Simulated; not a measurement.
# K5S2: a trial structure relaxed, part 2 of 3

Aim: relax a trial structure of K5S2 and see where it ends.

DFT PBE, scalar-relativistic, plane waves, PAW. Earlier steps stand in the parts before.

## Step 3: Rough relaxation on the coarse mesh

The input, input.yaml:

```yaml
crystal:
  lattice:
    - [5.57641108, 0.0, 0.0]
    - [-2.78820554, 4.82931366, 0.0]
    - [0.0, 0.0, 9.32445563]
  atoms:
    - { symbol: K, position: [0.33333333, 0.66666667, 0.17101408] }
    - { symbol: K, position: [0.33333333, 0.66666667, 0.82898592] }
    - { symbol: K, position: [0.66666667, 0.33333333, 0.82898592] }
    - { symbol: K, position: [0.66666667, 0.33333333, 0.17101408] }
    - { symbol: K, position: [0.0, 0.0, 0.5] }
    - { symbol: S, position: [0.33333333, 0.66666667, 0.5] }
    - { symbol: S, position: [0.66666667, 0.33333333, 0.5] }
basis:
  ecutwfc: 420
kpoints:
  mp_grid: { grid: [6, 6, 2] }
hamiltonian:
  xc: pbe
scf:
  occupations: { method: gaussian, width: 0.1 }
  lower_state_search: "off"
output:
  forces: true
  stress: true
  eigenvalues: true
relax:
  adjacent_minimum: "off"
  f_tol: 0.04
  max_steps: 70
  cell: { stress_tol: 0.4 }
```

Launch:

```bash
> dft run input.yaml --threads 1 --pin off --max-ram 2560MiB --backend cpu --events-out ev --progress --plain --runs-dir out
```

The program printed:

```text
Warning: RAYON_NUM_THREADS=1 ignored (pool sized by the plan → 1); use --threads N
Engine: dft, x86_64-unknown-linux-gnu
Pseudopotentials: kind: paw
Pseudopotential: K, paw, valence charge 9, recommended cutoff 420 eV (normal), K.paw
Pseudopotential: S, paw, valence charge 6, recommended cutoff 420 eV (normal), S.paw
Functional definition: PBE
  parameter kappa = 0.804
  parameter beta = 0.06672455060314922
  exchange = pbe_x(kappa = kappa, mu = beta*pi^2/3)
  correlation = pbe_c(beta = beta)
Crystal: 7 atoms, lattice volume = 251.110 Å³
Basis set: ecut = 420 eV, 4891 PW (Γ), exchange–correlation on 80×80×128 points (8 copies of the dense FFT grid, shifted against one another)
Bands: 36, of which v1, the nominal top of the filled ones, is band 29 counted from 1 (28 counted from 0)
Symmetry: 24 space group operations
Space group: P6/mmm (ITA 191), of the structure as read, at distance tolerance 6.3e-5 Å
k-points: 14 of 72
Non-local potential: K, projectors of the file, l = 0: 3, l = 1: 2, l = 2: 2
Non-local potential: S, projectors of the file, l = 0: 2, l = 1: 2, l = 2: 2
PAW form: soft (Blöchl's): semilocal exchange-correlation on the pseudo side does not see the compensation charge
PAW one-centre angular grid: K, 110 points (default); XC on 64 Gauss nodes
PAW one-centre angular grid: S, 110 points (default); XC on 64 Gauss nodes
Initial density: superposition of atomic densities (neutral atoms: chi_scale 0, normalization atom), corrected by the library's trained network
Initial wavefunctions: pseudopotential atomic-orbital guess
Functional: x = pbe(κ = 0.804, μ = 0.2195149727645171), c = pbe(β = 0.06672455060314922)
SCF iter   1: F=—  HF=-9492.953396 eV  |F-HF|=—  |Δ(HF+E_count)|=         —  Δρ=2.69e-3  dr2=7.68e-2  ethr=1.77e-3  ⟨swp⟩=10.4  Hψ=2733  notcnv=0
preconditioner: auto → LDOS  [metal: Δε(μ)=0.109 eV  Ē_g=3.277 eV  σ=0.100 eV  W_gap=0.45  n_scr=36 (ndim 8)  ℏωp=8.4 eV  f_vac=0.023  D(μ)=6.28/eV (n_scr^D=36)  β→1.0]
SCF iter   2: F=—  HF=-9492.950007 eV  |F-HF|=—  |Δ(HF+E_count)|=   3.39e-3  Δρ=9.69e-4  dr2=2.86e-3  ethr=1.35e-4  ⟨swp⟩=1.0  Hψ=616  notcnv=0
SCF iter   3: F=—  HF=-9492.950331 eV  |F-HF|=—  |Δ(HF+E_count)|=   3.23e-4  Δρ=8.33e-4  dr2=2.94e-3  ethr=5.02e-6  ⟨swp⟩=2.0  Hψ=849  notcnv=0
SCF iter   4: F=—  HF=-9492.949753 eV  |F-HF|=—  |Δ(HF+E_count)|=   5.78e-4  Δρ=1.80e-4  dr2=9.79e-5  ethr=5.02e-6  ⟨swp⟩=2.0  Hψ=747  notcnv=0
SCF iter   5: F=—  HF=-9492.949894 eV  |F-HF|=—  |Δ(HF+E_count)|=   1.42e-4  Δρ=4.48e-5  dr2=4.80e-6  ethr=1.72e-7  ⟨swp⟩=2.0  Hψ=818  notcnv=0
SCF iter   6: F=—  HF=-9492.949894 eV  |F-HF|=—  |Δ(HF+E_count)|=   1.11e-7  Δρ=7.73e-6  dr2=2.90e-7  ethr=8.43e-9  ⟨swp⟩=2.0  Hψ=817  notcnv=0
SCF iter   7: F=-9492.949894 eV  HF=-9492.949894 eV  |F-HF|=5.58e-8  |Δ(HF+E_count)|=   1.65e-7  Δρ=2.89e-6  dr2=7.53e-8  ethr=1.75e-10  ⟨swp⟩=10.8  Hψ=2273  notcnv=0
SCF 1 converged in 7 iterations: F = -9492.949894 eV  dr2 = 7.53e-8
relax step   1: F+E_penalty+E_count = -9492.94989443 eV  Δ(F+E_penalty+E_count) = +0.000e0 eV  max|allowed force component| = 1.114e0 eV/Å  Δτ_max = 0.0000 Å  P = +2.695 GPa  Ω = 251.110 Å³  (7 SCF iters, dr2 threshold 1.00e-7 eV, accepted)
Crystal: 7 atoms, lattice volume = 271.035 Å³
Basis set: ecut = 420 eV, 5299 PW (Γ), exchange–correlation on 80×80×128 points (8 copies of the dense FFT grid, shifted against one another)
Initial density: handed on by an earlier stage of this run
Initial wavefunctions: those handed on with the density
SCF iter   1: F=—  HF=-9494.496379 eV  |F-HF|=—  |Δ(HF+E_count)|=         —  Δρ=1.89e-2  dr2=7.17e0  ethr=3.10e-3  ⟨swp⟩=8.4  Hψ=2140  notcnv=0
preconditioner: auto → LDOS  [insulator: Δε(μ)=0.160 eV  Ē_g=13.252 eV  σ=0.100 eV  W_gap=0.70  n_scr=36 (ndim 8)  ℏωp=15.5 eV  f_vac=0.031  D(μ)=2.98/eV (n_scr^D=10)  ε∞_Penn≈2.4  β→1.0]
SCF iter   2: F=—  HF=-9494.004447 eV  |F-HF|=—  |Δ(HF+E_count)|=   4.92e-1  Δρ=8.63e-3  dr2=8.10e-1  ethr=3.10e-3  ⟨swp⟩=3.2  Hψ=1117  notcnv=0  defer=29
SCF iter   3: F=—  HF=-9493.924200 eV  |F-HF|=—  |Δ(HF+E_count)|=   8.02e-2  Δρ=2.51e-3  dr2=2.27e-2  ethr=1.42e-3  ⟨swp⟩=2.0  Hψ=902  notcnv=0  defer=29
SCF iter   4: F=—  HF=-9493.917529 eV  |F-HF|=—  |Δ(HF+E_count)|=   6.67e-3  Δρ=3.32e-4  dr2=9.07e-4  ethr=3.98e-5  ⟨swp⟩=2.0  Hψ=792  notcnv=0  defer=29
SCF iter   5: F=—  HF=-9493.917615 eV  |F-HF|=—  |Δ(HF+E_count)|=   8.63e-5  Δρ=1.25e-4  dr2=1.07e-4  ethr=1.59e-6  ⟨swp⟩=3.0  Hψ=891  notcnv=0  defer=29
SCF iter   6: F=—  HF=-9493.917751 eV  |F-HF|=—  |Δ(HF+E_count)|=   1.36e-4  Δρ=2.69e-5  dr2=7.49e-6  ethr=1.87e-7  ⟨swp⟩=2.0  Hψ=575  notcnv=0  defer=29
SCF iter   7: F=-9493.917752 eV  HF=-9493.917752 eV  |F-HF|=8.37e-8  |Δ(HF+E_count)|=   5.08e-7  Δρ=6.52e-6  dr2=2.55e-7  ethr=1.23e-9  ⟨swp⟩=12.4  Hψ=2263  notcnv=0
SCF 2 converged in 7 iterations: F = -9493.917752 eV  dr2 = 2.55e-7
relax step   2: F+E_penalty+E_count = -9493.91775190 eV  Δ(F+E_penalty+E_count) = -9.679e-1 eV  max|allowed force component| = 3.417e-1 eV/Å  Δτ_max = 0.1950 Å  P = +2.064 GPa  Ω = 271.035 Å³  energy of the carried Pulay correction = -2.150e-4 eV  (7 SCF iters, dr2 threshold 7.00e-7 eV, accepted)
Crystal: 7 atoms, lattice volume = 303.657 Å³
Basis set: ecut = 420 eV, 5929 PW (Γ), exchange–correlation on 80×80×128 points (8 copies of the dense FFT grid, shifted against one another)
SCF iter   1: F=—  HF=-9494.787775 eV  |F-HF|=—  |Δ(HF+E_count)|=         —  Δρ=1.55e-2  dr2=5.37e0  ethr=3.10e-3  ⟨swp⟩=8.8  Hψ=2117  notcnv=0
preconditioner: auto → LDOS  [metal: Δε(μ)=0.099 eV  Ē_g=3.684 eV  σ=0.100 eV  W_gap=0.46  n_scr=36 (ndim 8)  ℏωp=7.7 eV  f_vac=0.051  D(μ)=2.70/eV (n_scr^D=8)  β→1.0]
SCF iter   2: F=—  HF=-9494.467546 eV  |F-HF|=—  |Δ(HF+E_count)|=   3.20e-1  Δρ=9.11e-3  dr2=1.45e0  ethr=3.10e-3  ⟨swp⟩=3.6  Hψ=1030  notcnv=0  defer=27
SCF iter   3: F=—  HF=-9494.345787 eV  |F-HF|=—  |Δ(HF+E_count)|=   1.22e-1  Δρ=1.26e-3  dr2=5.35e-3  ethr=2.55e-3  ⟨swp⟩=1.0  Hψ=515  notcnv=0  defer=27
SCF iter   4: F=—  HF=-9494.344729 eV  |F-HF|=—  |Δ(HF+E_count)|=   1.06e-3  Δρ=4.11e-4  dr2=8.67e-4  ethr=9.38e-6  ⟨swp⟩=2.2  Hψ=915  notcnv=0  defer=25
SCF iter   5: F=—  HF=-9494.344697 eV  |F-HF|=—  |Δ(HF+E_count)|=   3.17e-5  Δρ=1.29e-4  dr2=1.30e-4  ethr=1.52e-6  ⟨swp⟩=2.8  Hψ=782  notcnv=0  defer=25
SCF iter   6: F=—  HF=-9494.344933 eV  |F-HF|=—  |Δ(HF+E_count)|=   2.36e-4  Δρ=4.39e-5  dr2=2.72e-5  ethr=2.28e-7  ⟨swp⟩=2.0  Hψ=585  notcnv=0  defer=25
SCF iter   7: F=—  HF=-9494.344931 eV  |F-HF|=—  |Δ(HF+E_count)|=   1.58e-6  Δρ=1.15e-5  dr2=2.81e-6  ethr=4.77e-8  ⟨swp⟩=1.6  Hψ=489  notcnv=0  defer=25
SCF iter   8: F=-9494.344931 eV  HF=-9494.344931 eV  |F-HF|=3.11e-7  |Δ(HF+E_count)|=   2.71e-7  Δρ=3.91e-6  dr2=3.55e-7  ethr=1.23e-9  ⟨swp⟩=11.8  Hψ=2110  notcnv=0
SCF 3 converged in 8 iterations: F = -9494.344931 eV  dr2 = 3.55e-7
relax step   3: F+E_penalty+E_count = -9494.34493089 eV  Δ(F+E_penalty+E_count) = -4.272e-1 eV  max|allowed force component| = 2.631e-3 eV/Å  Δτ_max = 0.1206 Å  P = +1.252 GPa  Ω = 303.657 Å³  energy of the carried Pulay correction = -5.339e-4 eV  (8 SCF iters, dr2 threshold 7.00e-7 eV, accepted)
Crystal: 7 atoms, lattice volume = 338.462 Å³
Basis set: ecut = 420 eV, 6693 PW (Γ), exchange–correlation on 80×80×128 points (8 copies of the dense FFT grid, shifted against one another)
SCF iter   1: F=—  HF=-9494.717729 eV  |F-HF|=—  |Δ(HF+E_count)|=         —  Δρ=1.04e-2  dr2=2.66e0  ethr=3.10e-3  ⟨swp⟩=8.5  Hψ=2266  notcnv=0
preconditioner: auto → LDOS  [metal: Δε(μ)=0.072 eV  Ē_g=3.362 eV  σ=0.100 eV  W_gap=0.36  n_scr=42 (ndim 8)  ℏωp=7.3 eV  f_vac=0.076  D(μ)=5.24/eV (n_scr^D=22)  β→1.0]
SCF iter   2: F=—  HF=-9494.522195 eV  |F-HF|=—  |Δ(HF+E_count)|=   1.96e-1  Δρ=3.13e-3  dr2=3.82e-2  ethr=3.10e-3  ⟨swp⟩=1.1  Hψ=624  notcnv=0  defer=2
SCF iter   3: F=—  HF=-9494.518588 eV  |F-HF|=—  |Δ(HF+E_count)|=   3.61e-3  Δρ=2.22e-3  dr2=1.93e-2  ethr=6.70e-5  ⟨swp⟩=2.0  Hψ=901  notcnv=0  defer=24
SCF iter   4: F=—  HF=-9494.513114 eV  |F-HF|=—  |Δ(HF+E_count)|=   5.47e-3  Δρ=5.58e-4  dr2=1.57e-3  ethr=3.39e-5  ⟨swp⟩=2.0  Hψ=648  notcnv=0  defer=24
SCF iter   5: F=—  HF=-9494.512852 eV  |F-HF|=—  |Δ(HF+E_count)|=   2.62e-4  Δρ=1.04e-4  dr2=5.91e-5  ethr=2.75e-6  ⟨swp⟩=2.0  Hψ=701  notcnv=0  defer=24
SCF iter   6: F=—  HF=-9494.512856 eV  |F-HF|=—  |Δ(HF+E_count)|=   4.46e-6  Δρ=1.75e-5  dr2=2.26e-6  ethr=1.04e-7  ⟨swp⟩=2.1  Hψ=841  notcnv=0  defer=24
SCF iter   7: F=-9494.512858 eV  HF=-9494.512858 eV  |F-HF|=4.73e-8  |Δ(HF+E_count)|=   1.85e-6  Δρ=6.40e-6  dr2=1.97e-7  ethr=1.23e-9  ⟨swp⟩=11.1  Hψ=2183  notcnv=0
SCF 4 converged in 7 iterations: F = -9494.512858 eV  dr2 = 1.97e-7
relax step   4: F+E_penalty+E_count = -9494.51285818 eV  Δ(F+E_penalty+E_count) = -1.679e-1 eV  max|allowed force component| = 4.341e-2 eV/Å  Δτ_max = 0.0796 Å  P = +0.444 GPa  Ω = 338.462 Å³  energy of the carried Pulay correction = -8.357e-4 eV  (7 SCF iters, dr2 threshold 7.00e-7 eV, accepted)
Crystal: 7 atoms, lattice volume = 366.923 Å³
Basis set: ecut = 420 eV, 7137 PW (Γ), exchange–correlation on 80×80×128 points (8 copies of the dense FFT grid, shifted against one another)
iter 1 solved again at ethr=1.99e-3 eV; its pass at ethr=3.10e-3 eV (dr2=1.14e0 eV) is discarded
SCF iter   1: F=—  HF=-9494.624564 eV  |F-HF|=—  |Δ(HF+E_count)|=         —  Δρ=6.63e-3  dr2=1.14e0  ethr=1.99e-3  ⟨swp⟩=1.1  Hψ=2860  notcnv=0
preconditioner: auto → LDOS  [metal: Δε(μ)=0.099 eV  Ē_g=3.111 eV  σ=0.100 eV  W_gap=0.47  n_scr=42 (ndim 8)  ℏωp=7.0 eV  f_vac=0.097  D(μ)=5.95/eV (n_scr^D=34)  β→1.0]
SCF iter   2: F=—  HF=-9494.547097 eV  |F-HF|=—  |Δ(HF+E_count)|=   7.75e-2  Δρ=2.02e-3  dr2=6.18e-2  ethr=1.99e-3  ⟨swp⟩=1.0  Hψ=504  notcnv=0
SCF iter   3: F=—  HF=-9494.541875 eV  |F-HF|=—  |Δ(HF+E_count)|=   5.22e-3  Δρ=1.04e-3  dr2=3.92e-3  ethr=1.08e-4  ⟨swp⟩=2.0  Hψ=846  notcnv=0
SCF iter   4: F=—  HF=-9494.540609 eV  |F-HF|=—  |Δ(HF+E_count)|=   1.27e-3  Δρ=1.38e-4  dr2=1.63e-4  ethr=6.87e-6  ⟨swp⟩=2.0  Hψ=718  notcnv=0
SCF iter   5: F=—  HF=-9494.540620 eV  |F-HF|=—  |Δ(HF+E_count)|=   1.12e-5  Δρ=6.86e-5  dr2=3.42e-5  ethr=2.85e-7  ⟨swp⟩=3.0  Hψ=909  notcnv=0
SCF iter   6: F=—  HF=-9494.540622 eV  |F-HF|=—  |Δ(HF+E_count)|=   1.16e-6  Δρ=2.72e-5  dr2=9.82e-6  ethr=6.00e-8  ⟨swp⟩=2.8  Hψ=886  notcnv=0
SCF iter   7: F=-9494.540621 eV  HF=-9494.540621 eV  |F-HF|=7.81e-8  |Δ(HF+E_count)|=   1.30e-7  Δρ=7.66e-6  dr2=2.86e-7  ethr=8.79e-10  ⟨swp⟩=8.4  Hψ=2321  notcnv=0
SCF 5 converged in 7 iterations: F = -9494.540621 eV  dr2 = 2.86e-7
relax step   5: F+E_penalty+E_count = -9494.54062137 eV  Δ(F+E_penalty+E_count) = -2.776e-2 eV  max|allowed force component| = 2.873e-2 eV/Å  Δτ_max = 0.0131 Å  P = -0.101 GPa  Ω = 366.923 Å³  energy of the carried Pulay correction = -1.058e-3 eV  (7 SCF iters, dr2 threshold 5.01e-7 eV, accepted)
Basis set: ecut = 420 eV, 7137 PW (Γ), exchange–correlation on 90×90×144 points (8 copies of the dense FFT grid, shifted against one another)
Initial wavefunctions: pseudopotential atomic-orbital guess (no wavefunctions were taken with the density)
iter 1 solved again at ethr=2.82e-7 eV; its pass at ethr=3.10e-3 eV (dr2=1.61e-4 eV) is discarded
SCF iter   1: F=—  HF=-9494.567130 eV  |F-HF|=—  |Δ(HF+E_count)|=         —  Δρ=4.16e-4  dr2=1.16e-4  ethr=2.82e-7  ⟨swp⟩=3.1  Hψ=3781  notcnv=0
preconditioner: auto → LDOS  [metal: Δε(μ)=0.072 eV  Ē_g=2.905 eV  σ=0.100 eV  W_gap=0.35  n_scr=42 (ndim 8)  ℏωp=7.0 eV  f_vac=0.091  D(μ)=7.07/eV (n_scr^D=34)  β→1.0]
SCF iter   2: F=—  HF=-9494.567291 eV  |F-HF|=—  |Δ(HF+E_count)|=   1.62e-4  Δρ=9.40e-5  dr2=2.40e-5  ethr=2.04e-7  ⟨swp⟩=2.0  Hψ=905  notcnv=0
SCF iter   3: F=—  HF=-9494.567323 eV  |F-HF|=—  |Δ(HF+E_count)|=   3.10e-5  Δρ=1.80e-5  dr2=1.22e-6  ethr=4.21e-8  ⟨swp⟩=2.0  Hψ=869  notcnv=0
SCF iter   4: F=—  HF=-9494.567291 eV  |F-HF|=—  |Δ(HF+E_count)|=   3.19e-5  Δρ=2.81e-6  dr2=4.24e-8  ethr=2.14e-9  ⟨swp⟩=2.3  Hψ=827  notcnv=0
SCF iter   5: F=—  HF=-9494.567291 eV  |F-HF|=—  |Δ(HF+E_count)|=   9.59e-9  Δρ=1.70e-6  dr2=1.48e-8  ethr=7.86e-12  ⟨swp⟩=9.1  Hψ=2335  notcnv=0
SCF iter   6: F=-9494.567291 eV  HF=-9494.567291 eV  |F-HF|=1.58e-10  |Δ(HF+E_count)|=   2.75e-9  Δρ=2.00e-7  dr2=4.46e-10  ethr=7.86e-12  ⟨swp⟩=2.6  Hψ=1782  notcnv=0
SCF 6 converged in 6 iterations: F = -9494.567291 eV  dr2 = 4.46e-10
relax step   6: F+E_penalty+E_count = -9494.56729063 eV  Δ(F+E_penalty+E_count) = -2.667e-2 eV  max|allowed force component| = 3.006e-2 eV/Å  Δτ_max = 0.0000 Å  P = +0.030 GPa  Ω = 366.923 Å³  stress off target by 6.65e-2 GPa  SCF on the basis re-selected at this cell (its energy is not comparable with the rows above)  (6 SCF iters)
basis re-selected at this cell: Δ(F+E_penalty+E_count) = -2.667e-2 eV, ΔP = +0.131 GPa vs the last step (what re-selecting the basis moved, of the pressure what is left beyond the Pulay correction that the steps carried, after the strain that the cell walked since its last selection, with what the two solves' SCF thresholds leave and, on support functions, any second-order correction that the steps lacked; it is no measure of the basis error at this ecutwfc). The dense FFT grid was sized anew with the basis: this SCF ran on 45×45×72 points, the steps before it on 40×40×64, so part of this shift can come from that change (see relax.cell in the input reference). This SCF's stress stands 6.65e-2 GPa from its target on what of the cell is left free (relax.cell.stress_tol is 4.00e-1 GPa) and its largest allowed force component is 3.01e-2 eV/Å (relax.f_tol is 4.00e-2 eV/Å): within both
SCF converged after 6 iterations
Free energy (F): -9494.567291 eV
Harris-Foulkes:  -9494.567291 eV  (|F-HF|=1.58e-10)
Internal energy: -9494.531935 eV  (E = F + TS)
E sigma→0 (E₀):  -9494.549613 eV
Entropy (-TS):   -0.035356 eV (-5.051 meV/atom)
Fermi energy:    2.041772 eV
--- Per-component energies (eV) ---
  E_band       = -704.535207
  E_kinetic    = 1477.258318
  E_local      = -4391.340910  (includes V_loc(G=0)·N_el)
  E_nonlocal   = 121.396988
  E_hartree    = 1617.959916
  E_xc         = -865.711332
  E_vxc        = -993.450948  (∫ρ·V_xc dr)
  E_paw        = -5109.702674  (= ΣΔE_a)
  E_vpaw       = -154.318939  (= ΣTr[D̂ρ^β])
  E_aug_tail   = -0.000013  (compensation charges beyond the density's cutoff)
  E_ewald      = -2344.392229
  E_smearing   = -0.035356  (= −TS)
  E_closure    = 0.000000  (closes the sum)
  Σ components = -9494.567291   (vs F -9494.567291, Δ=0.00e0)
--- Forces (eV/Å), atoms counted from 1 ---
  atom   1  K      0.00000000     0.00000000     0.03006123
  atom   2  K      0.00000000     0.00000000    -0.03006123
  atom   3  K      0.00000000    -0.00000000    -0.03006123
  atom   4  K     -0.00000000    -0.00000000     0.03006123
  atom   5  K      0.00000000    -0.00000000     0.00000000
  atom   6  S     -0.00000000    -0.00000000     0.00000000
  atom   7  S      0.00000000     0.00000000     0.00000000
  max |Σ_I F_I| component: 5.78e-18 eV/Å
--- Stress (GPa, compression-positive) ---
        0.066460       0.000000       0.000000
        0.000000       0.066460       0.000000
        0.000000       0.000000      -0.043205
  P = ⅓ Tr σ = 0.0299 GPa (0.299 kbar)
--- Band table (eV; the first three rows and the last of 14) ---
  k-point 0: bands = ["-29.6540", "-29.6513", "-29.6202", "-29.6178", "-28.7684", "-13.3089", "-13.3089", "-13.3022", "-13.3022", "-13.1245", "-13.1245", "-13.1209", "-13.1200", "-13.1200", "-13.0585", "-13.0280", "-12.9796", "-12.3970", "-12.1639", "-12.1639", "-8.6364", "-8.2051", "0.3423", "0.5615", "0.5615", "0.7172", "1.1641", "1.7484", "1.7484", "2.7450", "3.6310", "4.5275", "4.5275", "4.6400", "4.6400", "5.2729"]
  k-point 1: bands = ["-29.6538", "-29.6515", "-29.6201", "-29.6180", "-28.7684", "-13.3083", "-13.3083", "-13.3028", "-13.3028", "-13.1241", "-13.1241", "-13.1205", "-13.1205", "-13.0787", "-13.0716", "-13.0229", "-13.0161", "-12.3971", "-12.1639", "-12.1639", "-8.6326", "-8.2024", "0.0347", "0.5627", "0.5627", "1.1211", "1.3349", "1.7489", "1.7489", "2.1213", "4.2258", "4.5246", "4.5246", "4.5579", "4.5579", "5.5824"]
  k-point 2: bands = ["-29.6520", "-29.6494", "-29.6222", "-29.6198", "-28.7684", "-13.3133", "-13.3065", "-13.3003", "-13.2937", "-13.1338", "-13.1293", "-13.1200", "-13.1174", "-13.1156", "-13.0622", "-13.0251", "-12.9825", "-12.3970", "-12.1651", "-12.1640", "-8.6091", "-8.2326", "0.3938", "0.5253", "0.6025", "0.8500", "1.1172", "1.6432", "1.8197", "2.8671", "3.6975", "3.9135", "4.2152", "4.5097", "4.9687", "5.0381"]
  k-point 13: bands = ["-29.6370", "-29.6370", "-29.6348", "-29.6348", "-28.7684", "-13.3338", "-13.3274", "-13.2175", "-13.2175", "-13.2129", "-13.2129", "-13.0989", "-13.0957", "-13.0505", "-13.0505", "-13.0443", "-13.0443", "-12.3969", "-12.1666", "-12.1666", "-8.4174", "-8.4174", "0.1740", "0.6585", "0.6585", "1.1422", "1.1422", "2.2140", "2.4118", "2.5109", "2.5109", "3.5918", "4.2582", "4.2582", "4.5080", "5.2355"]
--- Relaxed structure (5 steps of the walk, 5 accepted, 1 SCFs on fresh bases) ---
  F+E_penalty+E_count = -9494.56729063 eV   max|allowed force component| = 3.006e-2 eV/Å   (the final SCF, on the basis selected at the relaxed cell)
  cell:  # Å, volume = 366.9226 Å³
    - [6.515212036849891, 0.0, 0.0]
    - [-3.2576060184249456, 5.642339134954163, 0.0]
    - [0.0, 0.0, 9.981292356780143]
  atoms:
    - { symbol: K, position: [0.3333333333333333, 0.6666666666666666, 0.2148098132452759] }
    - { symbol: K, position: [0.3333333333333333, 0.6666666666666666, 0.7851901867547242] }
    - { symbol: K, position: [0.6666666666666666, 0.3333333333333333, 0.7851901867547242] }
    - { symbol: K, position: [0.6666666666666666, 0.3333333333333333, 0.2148098132452759] }
    - { symbol: K, position: [1.9358971471172754e-34, 3.8930469263846257e-35, 0.5] }
    - { symbol: S, position: [0.3333333333333333, 0.6666666666666666, 0.5] }
    - { symbol: S, position: [0.6666666666666666, 0.3333333333333333, 0.5] }
```

Wall time 94 s (1 thread of Intel Xeon at 2.50GHz (Skylake/Cascade Lake), shared host); peak memory 0.59 GiB.

Relaxation path:

```
step  energy from step 1 (eV/cell)  largest force component (eV/Å)  pressure (GPa)  volume (Å³)
   1                        0.0000                          1.1140            2.69       251.11
   2                       -0.9679                          0.3417            2.06       271.04
   3                       -1.3950                          0.0026            1.25       303.66
   4                       -1.5630                          0.0434            0.44       338.46
   5                       -1.5907                          0.0287           -0.10       366.92
   6                       -1.6174                          0.0301            0.03       366.92
```

Step 1 is the start. Step 6 repeats the geometry before it on a plane-wave basis chosen anew for that cell, so its energy need not be comparable with the rows above.

|  | before | after | change |
| --- | --- | --- | --- |
| a (Å) | 5.576 | 6.515 | +16.8 % |
| b (Å) | 5.576 | 6.515 | +16.8 % |
| c (Å) | 9.324 | 9.981 | +7.0 % |
| volume (Å³/atom) | 35.87 | 52.42 | +46.1 % |
| shortest distance (Å) | 3.068 | 2.847 | -7.2 % |
| space group (0.01 Å) | P6/mmm | P6/mmm | same |

Forces and stress were held to the start's 24 operations: a distortion of lower symmetry was not tested.

[end of part 2 of 3]
